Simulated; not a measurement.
Task: vertical energies of changing the electron count of CH6GeOSn, SMILES [OH][SnH]1[CH2][GeH2]1, with the program through its Python package. Give the script and its output. Use (for the species named): PBE0, def2-SVP basis, multiplicity 1.

```xyz
10

O    -1.5151   -0.2959   -2.0243
Sn   -1.1367   -0.7262   -0.1620
C     0.9044   -0.7294    0.2667
Ge    0.6635    1.0903    0.7665
H    -0.7000    0.0444   -2.4369
H    -2.4426   -0.7322    0.9992
H     1.2334   -1.3671    1.1508
H     1.6227   -0.8037   -0.6227
H     0.4544    1.3379    2.3370
H     0.9992    2.1308   -0.2714
```

`ip_ch6geosn.py`:
```python
# -*- coding: utf-8 -*-
"""Vertical ionisation energy of CH6GeOSn."""

import dft


def energy(molecule, charge=0, unpaired=0):
    calc = (
        molecule.calculation()
        .basis(gaussian="def2-SVP")
        .functional("PBE0")
    )
    if charge:
        calc = calc.charge(charge)
    if unpaired:
        calc = calc.spin("collinear", total=unpaired)
    return calc.run(threads=1).report["free_energy_ev"]

molecule = (
    dft.Crystal.molecule()
    .atom("O", [-1.5151, -0.2959, -2.0243])
    .atom("Sn", [-1.1367, -0.7262, -0.162])
    .atom("C", [0.9044, -0.7294, 0.2667])
    .atom("Ge", [0.6635, 1.0903, 0.7665])
    .atom("H", [-0.7, 0.0444, -2.4369])
    .atom("H", [-2.4426, -0.7322, 0.9992])
    .atom("H", [1.2334, -1.3671, 1.1508])
    .atom("H", [1.6227, -0.8037, -0.6227])
    .atom("H", [0.4544, 1.3379, 2.337])
    .atom("H", [0.9992, 2.1308, -0.2714])
)

# delta-SCF style differences, no relaxation
parent = energy(molecule, 0, 0)
cation = energy(molecule, 1, 1)
print(f"E(N)   = {parent:.5f} eV")
print(f"E(N-1) = {cation:.5f} eV  (1 unpaired)")
print(f"vertical ionisation energy {cation - parent:.3f} eV")
```

```console
$ python ip_ch6geosn.py
E(N)   = -65508.92208 eV
E(N-1) = -65502.20675 eV  (1 unpaired)
vertical ionisation energy 6.715 eV
```

At this unrelaxed geometry removing an electron costs 6.72 eV.

Caveats:
- Total energies depend on the basis set; only differences at equal settings carry meaning.
- The geometry is a force-field or estimated start, not a minimum of this method, and the basis set is short of its limit. All parts are taken at fixed geometry, without zero-point energy. At an unrelaxed start these energies can be a whole eV from those at the minimum, and a small affinity can change sign.
- def2 sets replace the cores of elements past krypton by effective core potentials.
- Timing: 18 s on 1 thread of Arm Neoverse V1, on a shared host, peak memory 0.47 GiB.
